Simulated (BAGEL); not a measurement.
# AlBNH4F (SMILES [NH2][AlH][BH]F): HF/6-31G(d) (density fitting with qzvpp-jkfit, spherical functions)

Aim: the vertical electron affinity of AlBNH4F at HF/6-31G* (density fitting with qzvpp-jkfit, spherical functions), from 2 runs. 

Program for the calculation: BAGEL 1.2.2.

4 further runs of the same task are left out: 4 set aside as unsound or not needed. Runs told in other sessions of the task aren't counted.

**1. The system as given**

AlBNH4F: 8 atoms, total charge 0, spin state singlet. SMILES: `[NH2][AlH][BH]F`. Geometry: relaxed at PBE0-D4/def2-TZVP. This is one conformer, not always the lowest.

Bond lengths: N1–Al2 1.770 Å, Al2–B3 2.169 Å, B3–F4 1.330 Å, N1–H5 1.008 Å, N1–H6 1.008 Å, Al2–H7 1.590 Å, B3–H8 1.208 Å. Angles: N1–Al2–B3 116.8°, Al2–B3–F4 118.5°, N1–Al2–H7 116.9°, B3–Al2–H7 126.3°, Al2–N1–H5 125.6°, Al2–N1–H6 124.3°, Al2–B3–H8 127.4°, F4–B3–H8 114.1°, H5–N1–H6 110.2°.

**2. The energy at HF/6-31G(d) (density fitting with qzvpp-jkfit, spherical functions)**

File calc.json:

```json
{ "bagel" : [

{
  "title" : "molecule",
  "basis" : "6-31gs.json",
  "df_basis" : "qzvpp-jkfit",
  "angstrom" : true,
  "geometry" : [
    { "atom" : "N", "xyz" : [      -1.034900,       1.238000,       0.178100 ] },
    { "atom" : "Al", "xyz" : [       0.358400,       0.247200,       0.637000 ] },
    { "atom" : "B", "xyz" : [       0.824000,      -1.438600,      -0.645900 ] },
    { "atom" : "F", "xyz" : [       0.022100,      -1.693000,      -1.675500 ] },
    { "atom" : "H", "xyz" : [      -1.365500,       2.050100,       0.674400 ] },
    { "atom" : "H", "xyz" : [      -1.614500,       1.063500,      -0.627700 ] },
    { "atom" : "H", "xyz" : [       1.149400,       0.679500,       1.946200 ] },
    { "atom" : "H", "xyz" : [       1.753200,      -2.203800,      -0.542400 ] }
  ]
},

{
  "title" : "hf"
},

{
  "title" : "print",
  "file" : "orbitals.molden",
  "orbitals" : true
}

]}
```

The basis set 6-31G* is read from a file made from the Basis Set Exchange's data (not shown).

Started as:

```
$ BAGEL_NUM_THREADS=1 BAGEL calc.json > calc.out
```

Log:

```text
* using 1 threads per process

  ===============================================================
  ===============================================================

  *** Geometry ***

  { "atom" : "N", "xyz" : [     -1.955678,      2.339481,      0.336560 ] },
  { "atom" : "Al", "xyz" : [      0.677278,      0.467140,      1.203756 ] },
  { "atom" : "B", "xyz" : [      1.557134,     -2.718560,     -1.220574 ] },
  { "atom" : "F", "xyz" : [      0.041763,     -3.199306,     -3.166236 ] },
  { "atom" : "H", "xyz" : [     -2.580421,      3.874128,      1.274431 ] },
  { "atom" : "H", "xyz" : [     -3.050963,      2.009724,     -1.186181 ] },
  { "atom" : "H", "xyz" : [      2.172051,      1.284069,      3.677785 ] },
  { "atom" : "H", "xyz" : [      3.313068,     -4.164578,     -1.024987 ] },

  Number of auxiliary basis functions:      429

  Since a DF basis is specified, we compute 2- and 3-index integrals:
    o Being stored without compression. Storage requirement is 0.016 GB

  Number of basis functions:       68
  Number of electrons      :       38

    * METHOD: MOLECULE                             0.14

  *** RHF ***

  === Nuclear Repulsion ===
   128.7017804164

      * DIIS with orbital gradients will be used.

  === RHF iteration (6-31gs.json) ===
      0       -422.57653483          0.02773348           0.03
      1       -422.74620402          0.01831845           0.03
      2       -422.85080396          0.00169637           0.03
      3       -422.85253584          0.00025781           0.03
      4       -422.85257793          0.00007717           0.03
      5       -422.85258168          0.00003079           0.03
      6       -422.85258211          0.00000980           0.03
      7       -422.85258217          0.00000185           0.03
      8       -422.85258217          0.00000051           0.03
      9       -422.85258217          0.00000017           0.03
     10       -422.85258217          0.00000009           0.03
     11       -422.85258217          0.00000003           0.03
     12       -422.85258217          0.00000001           0.03
     13       -422.85258217          0.00000000           0.03
    * SCF iteration converged.

    * Permanent dipole moment:
           (    0.185482,    -0.279997,    -0.076157) a.u.

    * METHOD: HF                                   0.54

    * METHOD: PRINT                                0.01

  ===============================================================
```

Run time: 0.82 s. Hardware: 1 thread of Arm Neoverse V2, shared host.

**3. The doublet anion**

File hf.json:

```json
{ "bagel" : [

{
  "title" : "molecule",
  "basis" : "6-31gs.json",
  "df_basis" : "qzvpp-jkfit",
  "angstrom" : "true",
  "geometry" : [
    { "atom" : "N", "xyz" : [   -1.034900,    1.238000,    0.178100 ] },
    { "atom" : "Al", "xyz" : [    0.358400,    0.247200,    0.637000 ] },
    { "atom" : "B", "xyz" : [    0.824000,   -1.438600,   -0.645900 ] },
    { "atom" : "F", "xyz" : [    0.022100,   -1.693000,   -1.675500 ] },
    { "atom" : "H", "xyz" : [   -1.365500,    2.050100,    0.674400 ] },
    { "atom" : "H", "xyz" : [   -1.614500,    1.063500,   -0.627700 ] },
    { "atom" : "H", "xyz" : [    1.149400,    0.679500,    1.946200 ] },
    { "atom" : "H", "xyz" : [    1.753200,   -2.203800,   -0.542400 ] }
  ]
},
{ "title" : "uhf", "charge" : -1, "nopen" : 1 },
{ "title" : "print", "file" : "orbitals.molden", "orbitals" : "true" }

]}
```

The basis set 6-31G* is read from a file made from the Basis Set Exchange's data (not shown).

Started as:

```
$ BAGEL_NUM_THREADS=1 BAGEL hf.json > hf.out
```

Log:

```text
* using 1 threads per process

  ===============================================================
  ===============================================================

  *** Geometry ***

  { "atom" : "N", "xyz" : [     -1.955678,      2.339481,      0.336560 ] },
  { "atom" : "Al", "xyz" : [      0.677278,      0.467140,      1.203756 ] },
  { "atom" : "B", "xyz" : [      1.557134,     -2.718560,     -1.220574 ] },
  { "atom" : "F", "xyz" : [      0.041763,     -3.199306,     -3.166236 ] },
  { "atom" : "H", "xyz" : [     -2.580421,      3.874128,      1.274431 ] },
  { "atom" : "H", "xyz" : [     -3.050963,      2.009724,     -1.186181 ] },
  { "atom" : "H", "xyz" : [      2.172051,      1.284069,      3.677785 ] },
  { "atom" : "H", "xyz" : [      3.313068,     -4.164578,     -1.024987 ] },

  Number of auxiliary basis functions:      429

  Since a DF basis is specified, we compute 2- and 3-index integrals:
    o Being stored without compression. Storage requirement is 0.016 GB

  Number of basis functions:       68
  Number of electrons      :       38

    * METHOD: MOLECULE                             0.14

  *** Open-shell HF ***

  === Nuclear Repulsion ===
   128.7017804164

      * DIIS with orbital gradients will be used.

  === UHF iteration (6-31gs.json) ===
      0       -422.52166980          0.05516520           0.07
      1       -422.72341157          0.03298530           0.07
      2       -422.78473705          0.02011020           0.07
      3       -422.81884989          0.00116511           0.07
      4       -422.81956099          0.00059443           0.06
      5       -422.81979180          0.00038854           0.07
      6       -422.82011971          0.00021658           0.07
      7       -422.82022203          0.00008756           0.07
      8       -422.82023766          0.00003319           0.07
      9       -422.82023932          0.00000870           0.07
     10       -422.82023954          0.00000257           0.07
     11       -422.82023957          0.00000128           0.07
     12       -422.82023958          0.00000055           0.07
     13       -422.82023959          0.00000031           0.07
     14       -422.82023959          0.00000017           0.07
     15       -422.82023959          0.00000007           0.07
     16       -422.82023959          0.00000004           0.07
     17       -422.82023959          0.00000002           0.07
     18       -422.82023959          0.00000001           0.06
     19       -422.82023959          0.00000001           0.07
    * SCF iteration converged.

    * S^2 (UHF) is 0.7602

    * Permanent dipole moment:
           (    1.051426,    -0.488602,     0.597438) a.u.

    * METHOD: UHF                                  1.43

    * METHOD: PRINT                                0.01

  ===============================================================
```

It took 1.7 s on 1 thread of Arm Neoverse V2, shared host.

**4. Results**

Level: HF/6-31G* (density fitting with qzvpp-jkfit, spherical functions).

| quantity | value |
| --- | --- |
| singlet AlBNH4F: total energy | -422.85258 Eh |
| singlet AlBNH4F: dipole moment | 0.88 D |
| singlet AlBNH4F: HOMO energy | -10.09 eV |
| singlet AlBNH4F: LUMO energy | 1.28 eV |
| singlet AlBNH4F: HOMO–LUMO gap | 11.37 eV |
| doublet anion: total energy | -422.82024 Eh |
| doublet anion: ⟨S²⟩ | 0.760 |
| vertical electron affinity (to the doublet anion) | -0.880 eV |

The anion lies 0.88 eV (20.3 kcal/mol) above the neutral: the electron isn't bound at this level, and such a value depends on the basis. Without diffuse functions anions come out too high. Hartree–Fock misses the correlation that binds many anions.
